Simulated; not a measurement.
# Co3O4: the cost of one run

Computed with an electronic-structure code (DFT PBE+U (U_eff = 3.3 eV on Co 3d), scalar-relativistic, plane waves, PAW, unless a step's input says otherwise).

The COD entry's cell or inner coordinates are ideal or old and differ from later refinements, so a difference from it is no clean test against experiment.

### 1 The starting structure

Symmetry: Fd-3m, No. 227, cubic system. Conventional cell: a = 8.065 Å, b = 8.065 Å, c = 8.065 Å, α = 90.00°, β = 90.00°, γ = 90.00°. Co (site symmetry -3m) has 6 O at 1.92 Å as nearest neighbours. Co (site symmetry -43m) is surrounded by 4 O at 1.93 Å. O (site symmetry 3m) is surrounded by 4 Co at 1.92 to 1.93 Å.

Coordinates:

```cif
data_structure
_symmetry_space_group_name_H-M 'P 1'
_symmetry_Int_Tables_number 1
_cell_length_a 5.7028
_cell_length_b 5.7028
_cell_length_c 5.7028
_cell_angle_alpha 60.000
_cell_angle_beta 60.000
_cell_angle_gamma 60.000
_cell_volume 131.15
loop_
_atom_site_label
_atom_site_type_symbol
_atom_site_fract_x
_atom_site_fract_y
_atom_site_fract_z
_atom_site_occupancy
Co1 Co 0.62500 0.62500 0.62500 1
Co2 Co 0.12500 0.62500 0.62500 1
Co3 Co 0.62500 0.62500 0.12500 1
Co4 Co 0.62500 0.12500 0.62500 1
Co5 Co 0.00000 0.00000 0.00000 1
Co6 Co 0.25000 0.25000 0.25000 1
O1 O 0.38800 0.38800 0.38800 1
O2 O 0.41400 0.86200 0.86200 1
O3 O 0.38800 0.38800 0.83600 1
O4 O 0.86200 0.41400 0.86200 1
O5 O 0.83600 0.38800 0.38800 1
O6 O 0.86200 0.86200 0.86200 1
O7 O 0.38800 0.83600 0.38800 1
O8 O 0.86200 0.86200 0.41400 1
```

The moments start at Co 4.00 μB.

### 2 First run, at the start cell

Contents of input.yaml:

```yaml
crystal:
  lattice:
    - [0.0, 4.0325, 4.0325]
    - [4.0325, 0.0, 4.0325]
    - [4.0325, 4.0325, 0.0]
  atoms:
    - { symbol: Co, position: [0.625, 0.625, 0.625], spin: 4.0 }
    - { symbol: Co, position: [0.125, 0.625, 0.625], spin: 4.0 }
    - { symbol: Co, position: [0.625, 0.625, 0.125], spin: 4.0 }
    - { symbol: Co, position: [0.625, 0.125, 0.625], spin: 4.0 }
    - { symbol: Co, position: [0.0, 0.0, 0.0], spin: 4.0 }
    - { symbol: Co, position: [0.25, 0.25, 0.25], spin: 4.0 }
    - { symbol: O, position: [0.388, 0.388, 0.388] }
    - { symbol: O, position: [0.414, 0.862, 0.862] }
    - { symbol: O, position: [0.388, 0.388, 0.836] }
    - { symbol: O, position: [0.862, 0.414, 0.862] }
    - { symbol: O, position: [0.836, 0.388, 0.388] }
    - { symbol: O, position: [0.862, 0.862, 0.862] }
    - { symbol: O, position: [0.388, 0.836, 0.388] }
    - { symbol: O, position: [0.862, 0.862, 0.414] }
basis:
  ecutwfc: 420
  ecutrho_ratio: 4
kpoints:
  mp_grid: { grid: [3, 3, 3] }
hamiltonian:
  xc: pbe
  hubbard: { sites: [{ species: Co, l: d, u_eff: 3.3 }] }
scf:
  occupations: { method: gaussian, width: 0.05 }
output:
  forces: true
  stress: true
  eigenvalues: true
  populations: true
  hubbard: { sites: [{ species: Co, l: d }] }
magnetization:
  spin_polarized: true
```

Run with:

```
> dft run input.yaml --threads 8 --pin off --max-ram 22528MiB --backend cpu --events-out ev --progress --plain --runs-dir out
```

What time and memory should one allow on 8 threads of Intel Xeon 6975P-C (Granite Rapids), shared host?

About 1.9 min, with a peak of 2 GiB.
